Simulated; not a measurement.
# CdOs3: one candidate structure, part 2 of 4

Where does CdOs3 go from the start given, Ni3Sn (D0_19) type (P6_3/mmc, No. 194)?

DFT PBE, scalar-relativistic, plane waves, PAW. Earlier steps stand in the parts before.

## Step 3: A loose first relaxation (candidate A)

input.yaml reads:

```yaml
crystal:
  lattice:
    - [5.7102042608, 0.0, 0.0]
    - [-2.8551021304, 4.9451819506, 0.0]
    - [0.0, 0.0, 4.5833199599]
  atoms:
    - { symbol: Cd, position: [0.3333333333, 0.6666666667, 0.25] }
    - { symbol: Cd, position: [0.6666666667, 0.3333333333, 0.75] }
    - { symbol: Os, position: [0.833, 0.666, 0.25] }
    - { symbol: Os, position: [0.167, 0.833, 0.75] }
    - { symbol: Os, position: [0.334, 0.167, 0.25] }
    - { symbol: Os, position: [0.167, 0.334, 0.75] }
    - { symbol: Os, position: [0.833, 0.167, 0.25] }
    - { symbol: Os, position: [0.666, 0.833, 0.75] }
basis:
  ecutwfc: 420
kpoints:
  mp_grid: { grid: [6, 6, 4] }
hamiltonian:
  xc: pbe
scf:
  occupations: { method: gaussian, width: 0.1 }
  lower_state_search: "off"
output:
  forces: true
  stress: true
  eigenvalues: true
relax:
  adjacent_minimum: "off"
  f_tol: 0.04
  max_steps: 70
  cell: { stress_tol: 0.4 }
```

On the command line:

```bash
$ dft run input.yaml --threads 1 --pin off --max-ram 2560MiB --backend cpu --events-out ev --progress --plain --runs-dir out
```

The program printed:

```text
Warning: RAYON_NUM_THREADS=1 ignored (pool sized by the plan → 1); use --threads N
Engine: dft, x86_64-unknown-linux-gnu
Pseudopotentials: kind: paw
Pseudopotential: Cd, paw, valence charge 20, recommended cutoff 420 eV (normal), Cd.paw
Pseudopotential: Os, paw, valence charge 16, recommended cutoff 420 eV (normal), Os.paw
Functional definition: PBE
  parameter kappa = 0.804
  parameter beta = 0.06672455060314922
  exchange = pbe_x(kappa = kappa, mu = beta*pi^2/3)
  correlation = pbe_c(beta = beta)
Crystal: 8 atoms, lattice volume = 129.424 Å³
Basis set: ecut = 420 eV, 2583 PW (Γ), exchange–correlation on 80×80×64 points (8 copies of the dense FFT grid, shifted against one another)
Bands: 82, of which v1, the nominal top of the filled ones, is band 68 counted from 1 (67 counted from 0)
Symmetry: 24 space group operations
Space group: P63/mmc (ITA 194), of the structure as read, at distance tolerance 5.1e-5 Å
k-points: 21 of 144
Non-local potential: Cd, projectors of the file, l = 0: 3, l = 1: 2, l = 2: 2, l = 3: 1
Non-local potential: Os, projectors of the file, l = 0: 3, l = 1: 2, l = 2: 2, l = 3: 1
PAW form: soft (Blöchl's): semilocal exchange-correlation on the pseudo side does not see the compensation charge
PAW one-centre angular grid: Cd, 590 points (default); XC on 64 Gauss nodes
PAW one-centre angular grid: Os, 590 points (default); XC on 64 Gauss nodes
Initial density: superposition of atomic densities (neutral atoms: chi_scale 0, normalization atom), corrected by the library's trained network
Initial wavefunctions: pseudopotential atomic-orbital guess
Functional: x = pbe(κ = 0.804, μ = 0.2195149727645171), c = pbe(β = 0.06672455060314922)
SCF iter   1: F=—  HF=-84809.557251 eV  |F-HF|=—  |Δ(HF+E_count)|=         —  Δρ=9.15e-3  dr2=4.27e-2  ethr=1.77e-3  ⟨swp⟩=5.0  Hψ=5203  notcnv=0  defer=13
preconditioner: auto → Kerker (q_TF=auto, 2.751 Å⁻¹)  [metal: Δε(μ)=0.021 eV  Ē_g=7.298 eV  σ=0.100 eV  W_gap=0.12  n_scr=46 (ndim 8)  ℏωp=27.7 eV  f_vac=0.000  D(μ)=12.04/eV (n_scr^D=148)]
SCF iter   2: F=—  HF=-84809.561507 eV  |F-HF|=—  |Δ(HF+E_count)|=   4.26e-3  Δρ=4.79e-3  dr2=1.26e-2  ethr=3.14e-5  ⟨swp⟩=2.0  Hψ=2216  notcnv=0  defer=14
SCF iter   3: F=—  HF=-84809.563483 eV  |F-HF|=—  |Δ(HF+E_count)|=   1.98e-3  Δρ=6.63e-4  dr2=3.44e-4  ethr=9.24e-6  ⟨swp⟩=2.0  Hψ=2090  notcnv=0  defer=14
SCF iter   4: F=—  HF=-84809.563559 eV  |F-HF|=—  |Δ(HF+E_count)|=   7.66e-5  Δρ=1.30e-4  dr2=1.21e-5  ethr=2.53e-7  ⟨swp⟩=2.0  Hψ=2215  notcnv=0  defer=14
SCF iter   5: F=—  HF=-84809.563496 eV  |F-HF|=—  |Δ(HF+E_count)|=   6.30e-5  Δρ=3.28e-5  dr2=8.51e-7  ethr=8.92e-9  ⟨swp⟩=2.4  Hψ=2726  notcnv=0  defer=14
SCF iter   6: F=-84809.563496 eV  HF=-84809.563496 eV  |F-HF|=2.99e-8  |Δ(HF+E_count)|=   1.34e-8  Δρ=8.83e-6  dr2=6.62e-8  ethr=7.35e-11  ⟨swp⟩=8.4  Hψ=6270  notcnv=0
SCF 1 converged in 6 iterations: F = -84809.563496 eV  dr2 = 6.62e-8
relax step   1: F+E_penalty+E_count = -84809.56349618 eV  Δ(F+E_penalty+E_count) = +0.000e0 eV  max|allowed force component| = 1.575e-1 eV/Å  Δτ_max = 0.0000 Å  P = -11.221 GPa  Ω = 129.424 Å³  (6 SCF iters, dr2 threshold 1.00e-7 eV, accepted)
Crystal: 8 atoms, lattice volume = 113.901 Å³
Basis set: ecut = 420 eV, 2253 PW (Γ), exchange–correlation on 80×80×64 points (8 copies of the dense FFT grid, shifted against one another)
Initial density: handed on by an earlier stage of this run
Initial wavefunctions: those handed on with the density
iter 1 solved again at ethr=4.70e-5 eV; its pass at ethr=3.10e-3 eV (dr2=6.39e-2 eV) is discarded
SCF iter   1: F=—  HF=-84809.045528 eV  |F-HF|=—  |Δ(HF+E_count)|=         —  Δρ=7.27e-3  dr2=6.57e-2  ethr=4.70e-5  ⟨swp⟩=2.1  Hψ=7637  notcnv=0
preconditioner: auto → Kerker (q_TF=auto, 2.810 Å⁻¹)  [metal: Δε(μ)=0.017 eV  Ē_g=8.254 eV  σ=0.100 eV  W_gap=0.09  n_scr=44 (ndim 8)  ℏωp=29.5 eV  f_vac=0.000  D(μ)=10.08/eV (n_scr^D=136)]
SCF iter   2: F=—  HF=-84809.035224 eV  |F-HF|=—  |Δ(HF+E_count)|=   1.03e-2  Δρ=3.69e-3  dr2=2.08e-2  ethr=4.70e-5  ⟨swp⟩=2.0  Hψ=1908  notcnv=0
SCF iter   3: F=—  HF=-84809.030193 eV  |F-HF|=—  |Δ(HF+E_count)|=   5.03e-3  Δρ=9.14e-4  dr2=2.01e-3  ethr=1.53e-5  ⟨swp⟩=2.0  Hψ=2028  notcnv=0
SCF iter   4: F=—  HF=-84809.029644 eV  |F-HF|=—  |Δ(HF+E_count)|=   5.49e-4  Δρ=2.85e-4  dr2=8.80e-5  ethr=1.48e-6  ⟨swp⟩=2.0  Hψ=2447  notcnv=0
SCF iter   5: F=—  HF=-84809.029675 eV  |F-HF|=—  |Δ(HF+E_count)|=   3.07e-5  Δρ=5.32e-5  dr2=3.86e-6  ethr=6.47e-8  ⟨swp⟩=2.0  Hψ=3106  notcnv=0
SCF iter   6: F=-84809.029674 eV  HF=-84809.029674 eV  |F-HF|=9.85e-8  |Δ(HF+E_count)|=   4.72e-7  Δρ=1.37e-5  dr2=1.92e-7  ethr=5.88e-10  ⟨swp⟩=6.0  Hψ=6196  notcnv=0
SCF 2 converged in 6 iterations: F = -84809.029674 eV  dr2 = 1.92e-7
relax step   2: F+E_penalty+E_count = -84809.02967394 eV  Δ(F+E_penalty+E_count) = +5.338e-1 eV  max|allowed force component| = 4.174e-1 eV/Å  Δτ_max = 0.0171 Å  P = +27.295 GPa  Ω = 113.901 Å³  energy of the carried Pulay correction = +7.200e-3 eV  (6 SCF iters, dr2 threshold 8.00e-7 eV, rejected (line search))
Crystal: 8 atoms, lattice volume = 124.460 Å³
Basis set: ecut = 420 eV, 2403 PW (Γ), exchange–correlation on 80×80×64 points (8 copies of the dense FFT grid, shifted against one another)
iter 1 solved again at ethr=2.96e-5 eV; its pass at ethr=3.10e-3 eV (dr2=4.02e-2 eV) is discarded
SCF iter   1: F=—  HF=-84809.797350 eV  |F-HF|=—  |Δ(HF+E_count)|=         —  Δρ=5.01e-3  dr2=4.03e-2  ethr=2.96e-5  ⟨swp⟩=1.3  Hψ=7096  notcnv=0
preconditioner: auto → Kerker (q_TF=auto, 2.769 Å⁻¹)  [metal: Δε(μ)=0.036 eV  Ē_g=7.631 eV  σ=0.100 eV  W_gap=0.20  n_scr=44 (ndim 8)  ℏωp=28.2 eV  f_vac=0.000  D(μ)=11.44/eV (n_scr^D=136)]
SCF iter   2: F=—  HF=-84809.791346 eV  |F-HF|=—  |Δ(HF+E_count)|=   6.00e-3  Δρ=2.59e-3  dr2=1.38e-2  ethr=2.96e-5  ⟨swp⟩=2.0  Hψ=1869  notcnv=0
SCF iter   3: F=—  HF=-84809.788063 eV  |F-HF|=—  |Δ(HF+E_count)|=   3.28e-3  Δρ=6.59e-4  dr2=1.24e-3  ethr=1.01e-5  ⟨swp⟩=2.0  Hψ=2249  notcnv=0
SCF iter   4: F=—  HF=-84809.787758 eV  |F-HF|=—  |Δ(HF+E_count)|=   3.05e-4  Δρ=1.92e-4  dr2=4.19e-5  ethr=9.14e-7  ⟨swp⟩=2.0  Hψ=2458  notcnv=0
SCF iter   5: F=—  HF=-84809.787693 eV  |F-HF|=—  |Δ(HF+E_count)|=   6.54e-5  Δρ=4.13e-5  dr2=2.74e-6  ethr=3.08e-8  ⟨swp⟩=2.0  Hψ=3017  notcnv=0
SCF iter   6: F=—  HF=-84809.787723 eV  |F-HF|=—  |Δ(HF+E_count)|=   3.01e-5  Δρ=1.10e-5  dr2=9.66e-8  ethr=2.01e-9  ⟨swp⟩=2.0  Hψ=2461  notcnv=0
SCF iter   7: F=—  HF=-84809.787723 eV  |F-HF|=—  |Δ(HF+E_count)|=   7.12e-9  Δρ=2.58e-6  dr2=7.43e-9  ethr=7.10e-11  ⟨swp⟩=2.0  Hψ=2222  notcnv=0
SCF iter   8: F=-84809.787723 eV  HF=-84809.787723 eV  |F-HF|=1.16e-10  |Δ(HF+E_count)|=   1.11e-9  Δρ=6.02e-7  dr2=4.02e-10  ethr=3.76e-12  ⟨swp⟩=3.9  Hψ=4586  notcnv=0
the search or the solves at the SCF's close seem to have found levels that the self-consistency loop had missed (the run counts 1). By its estimate they hold under 1e-12 electrons; where the run keeps them, the occupations were computed again with them
SCF 3 converged in 8 iterations: F = -84809.787723 eV  dr2 = 4.02e-10
relax step   3: F+E_penalty+E_count = -84809.78772285 eV  Δ(F+E_penalty+E_count) = -2.242e-1 eV  max|allowed force component| = 5.800e-2 eV/Å  Δτ_max = 0.0049 Å  P = -1.918 GPa  Ω = 124.460 Å³  energy of the carried Pulay correction = +2.206e-3 eV  (8 SCF iters, accepted)
Crystal: 8 atoms, lattice volume = 123.587 Å³
Basis set: ecut = 420 eV, 2379 PW (Γ), exchange–correlation on 80×80×64 points (8 copies of the dense FFT grid, shifted against one another)
iter 1 solved again at ethr=3.32e-7 eV; its pass at ethr=3.10e-3 eV (dr2=4.51e-4 eV) is discarded
SCF iter   1: F=—  HF=-84809.797128 eV  |F-HF|=—  |Δ(HF+E_count)|=         —  Δρ=7.75e-4  dr2=4.02e-4  ethr=3.32e-7  ⟨swp⟩=2.5  Hψ=7512  notcnv=0
preconditioner: auto → Kerker (q_TF=auto, 2.772 Å⁻¹)  [metal: Δε(μ)=0.018 eV  Ē_g=7.636 eV  σ=0.100 eV  W_gap=0.10  n_scr=44 (ndim 8)  ℏωp=28.3 eV  f_vac=0.000  D(μ)=11.19/eV (n_scr^D=136)]
SCF iter   2: F=—  HF=-84809.797046 eV  |F-HF|=—  |Δ(HF+E_count)|=   8.21e-5  Δρ=3.94e-4  dr2=1.20e-4  ethr=2.96e-7  ⟨swp⟩=1.4  Hψ=1734  notcnv=0
SCF iter   3: F=—  HF=-84809.797021 eV  |F-HF|=—  |Δ(HF+E_count)|=   2.46e-5  Δρ=7.79e-5  dr2=9.82e-6  ethr=8.84e-8  ⟨swp⟩=2.0  Hψ=2169  notcnv=0
iter 4 did not close the SCF: its close was put off for the readings that it lacked (scf_convergence_deferred on its scf_iter line)
SCF iter   4: F=-84809.797018 eV  HF=-84809.797018 eV  |F-HF|=2.95e-7  |Δ(HF+E_count)|=   2.43e-6  Δρ=2.25e-5  dr2=4.88e-7  ethr=7.22e-9  ⟨swp⟩=2.0  Hψ=2420  notcnv=0
iter 5 did not close the SCF: its close was put off for the readings that it lacked (scf_convergence_deferred on its scf_iter line)
SCF iter   5: F=-84809.797018 eV  HF=-84809.797018 eV  |F-HF|=2.41e-8  |Δ(HF+E_count)|=   1.30e-7  Δρ=4.91e-6  dr2=3.76e-8  ethr=3.59e-10  ⟨swp⟩=2.1  Hψ=3026  notcnv=0
SCF iter   6: F=-84809.797018 eV  HF=-84809.797018 eV  |F-HF|=2.43e-9  |Δ(HF+E_count)|=   5.47e-9  Δρ=1.34e-6  dr2=3.40e-9  ethr=2.76e-11  ⟨swp⟩=1.4  Hψ=4087  notcnv=0
SCF 4 converged in 6 iterations: F = -84809.797018 eV  dr2 = 3.40e-9
relax step   4: F+E_penalty+E_count = -84809.79701833 eV  Δ(F+E_penalty+E_count) = -9.295e-3 eV  max|allowed force component| = 2.691e-2 eV/Å  Δτ_max = 0.0022 Å  P = +0.015 GPa  Ω = 123.587 Å³  energy of the carried Pulay correction = +2.603e-3 eV  (6 SCF iters, dr2 threshold 8.00e-7 eV, accepted)
Basis set: ecut = 420 eV, 2379 PW (Γ), exchange–correlation on 80×80×60 points (8 copies of the dense FFT grid, shifted against one another)
Initial wavefunctions: pseudopotential atomic-orbital guess (no wavefunctions were taken with the density)
iter 1 solved again at ethr=3.19e-8 eV; its pass at ethr=3.10e-3 eV (dr2=4.34e-5 eV) is discarded
SCF iter   1: F=—  HF=-84809.793863 eV  |F-HF|=—  |Δ(HF+E_count)|=         —  Δρ=1.51e-4  dr2=4.41e-6  ethr=3.19e-8  ⟨swp⟩=3.0  Hψ=9591  notcnv=0
preconditioner: auto → Kerker (q_TF=auto, 2.772 Å⁻¹)  [metal: Δε(μ)=0.018 eV  Ē_g=7.639 eV  σ=0.100 eV  W_gap=0.10  n_scr=44 (ndim 8)  ℏωp=28.3 eV  f_vac=0.000  D(μ)=11.21/eV (n_scr^D=136)]
SCF iter   2: F=—  HF=-84809.793900 eV  |F-HF|=—  |Δ(HF+E_count)|=   3.66e-5  Δρ=7.77e-5  dr2=1.21e-6  ethr=3.24e-9  ⟨swp⟩=2.0  Hψ=2443  notcnv=0
SCF iter   3: F=—  HF=-84809.793900 eV  |F-HF|=—  |Δ(HF+E_count)|=   3.14e-7  Δρ=1.23e-5  dr2=4.70e-8  ethr=8.88e-10  ⟨swp⟩=2.2  Hψ=2743  notcnv=0
iter 4 did not close the SCF: its close was put off for the readings that it lacked (scf_convergence_deferred on its scf_iter line)
SCF iter   4: F=-84809.793900 eV  HF=-84809.793900 eV  |F-HF|=1.94e-9  |Δ(HF+E_count)|=   8.77e-9  Δρ=1.41e-6  dr2=2.91e-9  ethr=3.45e-11  ⟨swp⟩=2.5  Hψ=2833  notcnv=0
iter 5 did not close the SCF: its close was put off for the readings that it lacked (scf_convergence_deferred on its scf_iter line)
SCF iter   5: F=-84809.793900 eV  HF=-84809.793900 eV  |F-HF|=1.16e-10  |Δ(HF+E_count)|=  4.80e-10  Δρ=2.63e-7  dr2=1.96e-10  ethr=2.14e-12  ⟨swp⟩=2.1  Hψ=2425  notcnv=0
SCF iter   6: F=-84809.793900 eV  HF=-84809.793900 eV  |F-HF|=2.91e-11  |Δ(HF+E_count)|=  2.91e-11  Δρ=9.27e-8  dr2=1.44e-11  ethr=1.00e-12  ⟨swp⟩=2.0  Hψ=4054  notcnv=0
SCF 5 converged in 6 iterations: F = -84809.793900 eV  dr2 = 1.44e-11
relax step   5: F+E_penalty+E_count = -84809.79390034 eV  Δ(F+E_penalty+E_count) = +3.118e-3 eV  max|allowed force component| = 2.692e-2 eV/Å  Δτ_max = 0.0000 Å  P = +0.038 GPa  Ω = 123.587 Å³  stress off target by 1.59e-1 GPa  SCF on the basis re-selected at this cell (its energy is not comparable with the rows above)  (6 SCF iters)
basis re-selected at this cell: Δ(F+E_penalty+E_count) = +3.118e-3 eV, ΔP = +0.023 GPa vs the last step (what re-selecting the basis moved, of the pressure what is left beyond the Pulay correction that the steps carried, after the strain that the cell walked since its last selection, with what the two solves' SCF thresholds leave and, on support functions, any second-order correction that the steps lacked; it is no measure of the basis error at this ecutwfc). The dense FFT grid was sized anew with the basis: this SCF ran on 40×40×30 points, the steps before it on 40×40×32, so part of this shift can come from that change (see relax.cell in the input reference). This SCF's stress stands 1.59e-1 GPa from its target on what of the cell is left free (relax.cell.stress_tol is 4.00e-1 GPa) and its largest allowed force component is 2.69e-2 eV/Å (relax.f_tol is 4.00e-2 eV/Å): within both
SCF converged after 6 iterations
Free energy (F): -84809.793900 eV
Harris-Foulkes:  -84809.793900 eV  (|F-HF|=2.91e-11)
Internal energy: -84809.737846 eV  (E = F + TS)
E sigma→0 (E₀):  -84809.765873 eV
Entropy (-TS):   -0.056054 eV (-7.007 meV/atom)
Fermi energy:    22.672456 eV
--- Per-component energies (eV) ---
  E_band       = -1133.256222
  E_kinetic    = 4385.185134
  E_local      = -10228.634701  (includes V_loc(G=0)·N_el)
  E_nonlocal   = 49.991395
  E_hartree    = 4567.160032
  E_xc         = -1953.549954
  E_vxc        = -2147.444600  (∫ρ·V_xc dr)
  E_paw        = -62231.105307  (= ΣΔE_a)
  E_vpaw       = -2326.673219  (= ΣTr[D̂ρ^β])
  E_aug_tail   = -0.000517  (compensation charges beyond the density's cutoff)
  E_ewald      = -19398.783929
  E_smearing   = -0.056054  (= −TS)
  E_closure    = 0.000000  (closes the sum)
  Σ components = -84809.793900   (vs F -84809.793900, Δ=0.00e0)
--- Forces (eV/Å), atoms counted from 1 ---
  atom   1  Cd     0.00000000    -0.00000000    -0.00000000
  atom   2  Cd     0.00000000     0.00000000     0.00000000
  atom   3  Os    -0.00000000     0.02692305    -0.00000000
  atom   4  Os    -0.02331605     0.01346153     0.00000000
  atom   5  Os    -0.02331605    -0.01346153    -0.00000000
  atom   6  Os     0.00000000    -0.02692305     0.00000000
  atom   7  Os     0.02331605    -0.01346153    -0.00000000
  atom   8  Os     0.02331605     0.01346153     0.00000000
  max |Σ_I F_I| component: 3.47e-18 eV/Å
--- Stress (GPa, compression-positive) ---
        0.135973      -0.000000       0.000000
        0.000000       0.135973       0.000000
        0.000000       0.000000      -0.159132
  P = ⅓ Tr σ = 0.0376 GPa (0.376 kbar)
--- Band table (eV; the first three rows and the last of 21) ---
  k-point 0: bands = ["-80.1067", "-80.1066", "-63.6176", "-63.5773", "-63.5773", "-63.5677", "-63.5527", "-63.5527", "-41.1869", "-41.1863", "-41.1566", "-41.1566", "-41.1558", "-41.1558", "-23.4050", "-23.3475", "-23.2120", "-23.2098", "-23.2098", "-23.0836", "-23.0836", "-23.0683", "-23.0683", "-22.9349", "-22.9349", "-22.9194", "-22.8410", "-22.7920", "-22.7920", "-22.7546", "-22.7546", "-22.7092", "12.3350", "13.1813", "13.3118", "13.3118", "13.3679", "13.3679", "13.4156", "13.4158", "13.4158", "13.8005", "13.8005", "15.8900", "16.8177", "17.3579", "17.5559", "17.5559", "17.6130", "18.2981", "18.2981", "19.1100", "19.1100", "19.3749", "19.3749", "19.5915", "19.9136", "20.0205", "20.0205", "20.0289", "20.6412", "20.6412", "21.8685", "22.4450", "22.4450", "22.6426", "22.6426", "23.0169", "23.0169", "23.0589", "23.0589", "23.8704", "24.5079", "24.9847", "25.0182", "25.3522", "26.0614", "26.0614", "26.9343", "26.9343", "29.1209", "29.9695"]
  k-point 1: bands = ["-80.1067", "-80.1066", "-63.6103", "-63.5750", "-63.5737", "-63.5737", "-63.5563", "-63.5563", "-41.1868", "-41.1863", "-41.1565", "-41.1565", "-41.1560", "-41.1560", "-23.3741", "-23.3434", "-23.2620", "-23.2620", "-23.1822", "-23.1558", "-23.1558", "-22.9831", "-22.9831", "-22.9101", "-22.8957", "-22.8957", "-22.8890", "-22.7911", "-22.7911", "-22.7530", "-22.7530", "-22.7404", "12.9597", "13.1229", "13.1229", "13.2328", "13.3312", "13.3312", "13.5123", "13.6507", "13.6507", "13.7263", "13.7263", "15.4922", "16.7185", "17.0005", "17.9480", "17.9480", "18.0747", "18.3750", "18.3750", "18.4917", "18.4917", "18.8477", "19.0898", "19.0898", "20.1291", "20.3537", "20.7409", "20.7409", "21.7077", "21.7077", "22.0024", "22.1251", "22.1251", "22.3309", "22.3309", "22.7851", "22.7851", "22.9716", "23.1809", "23.1809", "23.6804", "24.6707", "24.9286", "25.0927", "25.1946", "25.1946", "26.4688", "26.4688", "29.7701", "29.7701"]
  k-point 2: bands = ["-80.1067", "-80.1067", "-63.5927", "-63.5927", "-63.5650", "-63.5650", "-63.5650", "-63.5650", "-41.1865", "-41.1865", "-41.1563", "-41.1563", "-41.1563", "-41.1563", "-23.3429", "-23.3429", "-23.2534", "-23.2534", "-23.2534", "-23.2534", "-23.0641", "-23.0641", "-22.8914", "-22.8914", "-22.8914", "-22.8914", "-22.8152", "-22.8152", "-22.7743", "-22.7743", "-22.7743", "-22.7743", "13.1836", "13.1836", "13.1836", "13.1836", "13.3544", "13.3544", "13.6934", "13.6934", "13.6934", "13.6934", "14.7887", "14.7887", "15.9970", "15.9970", "18.1756", "18.1756", "18.1756", "18.1756", "18.7305", "18.7305", "18.8323", "18.8323", "18.8323", "18.8323", "20.7681", "20.7681", "21.6381", "21.6381", "21.8356", "21.8356", "21.8356", "21.8356", "21.9280", "21.9280", "21.9280", "21.9280", "23.0343", "23.0343", "23.0343", "23.0343", "23.9551", "23.9551", "24.7919", "24.7919", "25.0060", "25.0060", "25.0060", "25.0060", "29.3735", "29.3735"]
  k-point 20: bands = ["-80.1067", "-80.1067", "-63.5793", "-63.5793", "-63.5785", "-63.5785", "-63.5650", "-63.5650", "-41.1865", "-41.1865", "-41.1561", "-41.1561", "-41.1561", "-41.1561", "-23.2423", "-23.2423", "-23.2265", "-23.2265", "-23.2145", "-23.2145", "-23.0259", "-23.0259", "-22.9885", "-22.9885", "-22.8867", "-22.8867", "-22.8747", "-22.8747", "-22.8219", "-22.8219", "-22.7917", "-22.7917", "13.4622", "13.4622", "13.4819", "13.4819", "13.6124", "13.6124", "13.6704", "13.6704", "13.7151", "13.7151", "16.3635", "16.3635", "16.4671", "16.4671", "17.1593", "17.1593", "18.1727", "18.1727", "18.5615", "18.5615", "18.6370", "18.6370", "19.1650", "19.1650", "19.2372", "19.2372", "19.9329", "19.9329", "20.6085", "20.6085", "21.0101", "21.0101", "21.8699", "21.8699", "22.1330", "22.1330", "22.8740", "22.8740", "23.0315", "23.0315", "23.3417", "23.3417", "24.0907", "24.0907", "24.1897", "24.1897", "28.6746", "28.6746", "29.5149", "29.5149"]
--- Relaxed structure (4 steps of the walk, 3 accepted, 1 SCFs on fresh bases) ---
  F+E_penalty+E_count = -84809.79390034 eV   max|allowed force component| = 2.692e-2 eV/Å   (the final SCF, on the basis selected at the relaxed cell)
  cell:  # Å, volume = 123.5873 Å³
    - [5.649840060745946, 4.52945754704952e-36, 0.0]
    - [-2.824920030372973, 4.8929050199250055, 0.0]
    - [0.0, 0.0, 4.470652204349745]
  atoms:
    - { symbol: Cd, position: [0.33333333333333326, 0.6666666666666666, 0.25] }
    - { symbol: Cd, position: [0.6666666666666667, 0.33333333333333326, 0.75] }
    - { symbol: Os, position: [0.833715870290525, 0.66743174058105, 0.25] }
    - { symbol: Os, position: [0.16628412970947487, 0.8337158702905247, 0.75] }
    - { symbol: Os, position: [0.33256825941894996, 0.16628412970947498, 0.25] }
    - { symbol: Os, position: [0.16628412970947498, 0.33256825941894996, 0.75] }
    - { symbol: Os, position: [0.8337158702905249, 0.16628412970947498, 0.25] }
    - { symbol: Os, position: [0.6674317405810499, 0.8337158702905247, 0.75] }
```

Run time: 60 s. Hardware: 1 thread of Intel Xeon 6975P-C (Granite Rapids), shared host; peak memory 0.53 GiB.

Relaxation path:

```csv
step,energy from step 1 (eV/cell),largest force component (eV/Å),pressure (GPa),volume (Å³)
1,0.0000,0.1575,-11.22,129.42
2,0.5338,0.4174,27.30,113.90
3,-0.2242,0.0580,-1.92,124.46
4,-0.2335,0.0269,0.01,123.59
5,-0.2304,0.0269,0.04,123.59
```

Step 1 is the start. Step 5 repeats the geometry before it on a plane-wave basis chosen anew for that cell, so its energy need not be comparable with the rows above. Step 2 was tried and not accepted.

|  | before | after | change |
| --- | --- | --- | --- |
| a (Å) | 5.710 | 5.650 | -1.1 % |
| b (Å) | 5.710 | 5.650 | -1.1 % |
| c (Å) | 4.583 | 4.471 | -2.5 % |
| volume (Å³/atom) | 16.18 | 15.45 | -4.5 % |
| shortest distance (Å) | 2.821 | 2.765 | -2.0 % |
| space group (0.01 Å) | P6_3/mmc | P6_3/mmc | same |

The run keeps the 24 symmetry operations of the start, so it could not have lowered the symmetry.

[end of part 2 of 4]
